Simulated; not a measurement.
# C2H7PSi: atomisation energy in Python

How much energy holds C2H7PSi together? Wanted for C2H7PSi: an atomisation energy. SMILES: C=C[SiH2]P.

All numbers are computed with an electronic-structure code, driven from Python. Level of theory: B3LYP+D3(BJ)/def2-TZVP.

**1. The system**

Bond lengths: C1–C2 1.340 Å, C2–Si3 1.833 Å, Si3–P4 2.218 Å, C1–H5 1.087 Å, C1–H6 1.087 Å, C2–H7 1.085 Å, Si3–H8 1.482 Å, Si3–H9 1.483 Å, P4–H10 1.414 Å, P4–H11 1.414 Å. Angles (14 of 15 angles, heavy atoms first): C1–C2–Si3 126.7°, C2–Si3–P4 107.2°, C1–C2–H7 119.5°, Si3–C2–H7 113.8°, C2–C1–H5 122.6°, C2–C1–H6 120.5°, C2–Si3–H8 110.1°, C2–Si3–H9 110.7°, P4–Si3–H8 109.1°, P4–Si3–H9 109.1°, Si3–P4–H10 97.1°, Si3–P4–H11 97.0°, H5–C1–H6 116.9°, H8–Si3–H9 110.6°.

Input file c2h7psi.xyz:

```xyz
11

C    -1.54740    0.64120   -0.70700
C    -0.92420    0.21780    0.40090
Si    0.40130   -1.04400    0.49620
P     2.29440   -0.05400   -0.09880
H    -1.31150    0.25560   -1.69570
H    -2.32560    1.39750   -0.64770
H    -1.20250    0.63400    1.36370
H     0.53070   -1.54190    1.88610
H     0.12670   -2.16450   -0.43550
H     2.15290    1.09600    0.71100
H     1.80510    0.56240   -1.27310
```

**2. Script**

Input file tae_c2h7psi.py:

```python
# -*- coding: utf-8 -*-
from collections import Counter

import dft as az

params = {
    "basis": "def2-TZVP",
    "functional": "b3lyp",
    "dispersion": "d3bj",
}


def energy_of(molecule, charge=0, unpaired=0):
    calc = (
        molecule.calculation()
        .basis(gaussian=params["basis"])
        .functional(params["functional"], dispersion=params["dispersion"])
    )
    if charge:
        calc = calc.charge(charge)
    if unpaired:
        calc = calc.spin("collinear", total=unpaired)
    report = calc.run(threads=1).report
    if report["published_state_doubts"]:
        print("  doubts:", report["published_state_doubts"])
    return report["free_energy_ev"]

geometry = az.Crystal.molecule_from_extxyz("c2h7psi.xyz")

unpaired = {"C": 2, "Si": 2, "P": 3, "H": 1}
counts = Counter(site.symbol for site in geometry.cartesian_sites)
atom_energy = {s: energy_of(az.Crystal.molecule().atom(s, (0, 0, 0)), 0, unpaired[s]) for s in counts}
whole = energy_of(geometry, 0, 0)
for s, e in atom_energy.items():
    print(f"{s:2s} x{counts[s]}  {e:14.5f} eV")
print(f"C2H7PSi: {whole:.5f} eV")
split = sum(counts[s] * e for s, e in atom_energy.items()) - whole
print(f"atomisation energy (no zero-point term): {96.485332 * split:.1f} kJ/mol, {split / sum(counts.values()):.3f} eV an atom")
```

**3. The input behind the calls**

The package turns the script's settings into the engine's input (first run):

```yaml
crystal:
  periodic: [false, false, false]
  atoms:
    - { symbol: C, position_ang: [0.0, 0.0, 0.0] }
basis:
  gaussian:
    orbitals: def2-TZVP
hamiltonian:
  xc: b3lyp
  dispersion: d3bj
magnetization:
  spin_polarized: true
  initial_magnetization: 2.0
```

**4. Running it**

On the command line:

```bash
python tae_c2h7psi.py
```

The log of the run:

```text
C  x2     -1030.20887 eV
Si x1     -7874.75881 eV
P  x1     -9286.71787 eV
H  x7       -13.66431 eV
C2H7PSi: -19356.91877 eV
atomisation energy (no zero-point term): 3799.0 kJ/mol, 3.579 eV an atom
```

Wall time 3.6 s (1 thread of Intel Xeon 6975P-C (Granite Rapids), shared host); peak memory 0.37 GiB.

**5. Inputs of later runs**

The engine's inputs for some of the other runs:

Run 2, against run 1:

```diff
@@ -4 +4 @@
-    - { symbol: C, position_ang: [0.0, 0.0, 0.0] }
+    - { symbol: Si, position_ang: [0.0, 0.0, 0.0] }
```

Run 3, against run 1:

```diff
@@ -4 +4 @@
-    - { symbol: C, position_ang: [0.0, 0.0, 0.0] }
+    - { symbol: P, position_ang: [0.0, 0.0, 0.0] }
@@ -13 +13 @@
-  initial_magnetization: 2.0
+  initial_magnetization: 3.0
```

Run 4, against run 1:

```diff
@@ -4 +4 @@
-    - { symbol: C, position_ang: [0.0, 0.0, 0.0] }
+    - { symbol: H, position_ang: [0.0, 0.0, 0.0] }
@@ -13 +13 @@
-  initial_magnetization: 2.0
+  initial_magnetization: 1.0
```

**6. The engine's runs**

From the records of these 5 runs:

```csv
run,system,unpaired or total moment,energy (eV),<S²>,SCF cycles,CPU time (s)
1,C,2,-1030.2089,2.00,11,0.09
2,Si,2,-7874.7588,2.00,23,0.26
3,P,3,-9286.7179,3.75,11,0.15
4,H,1,-13.6643,0.75,8,0.03
5,C2H7PSi,not set,-19356.9188,0.00,16,2.7
```

Totals carry meaning only in balanced differences at one level of theory.

**7. What came out**

| quantity | value |
| --- | --- |
| atomisation energy, no zero point | 3799.0 kJ/mol |
| runs compared | 5 |

In words: Zero-point motion and spin-orbit terms of the atoms are left out, and both would lower it. 3799.0 kJ/mol from the electronic energies, without the zero-point term. Reading the output:
- The geometry is a force-field or estimated start, not a minimum of this method, and the basis set is short of its limit. All parts are taken at fixed geometry, without zero-point energy.
- b3lyp holds the VWN-RPA fit, as in Gaussian; the form of ORCA and Turbomole is b3lyp5.
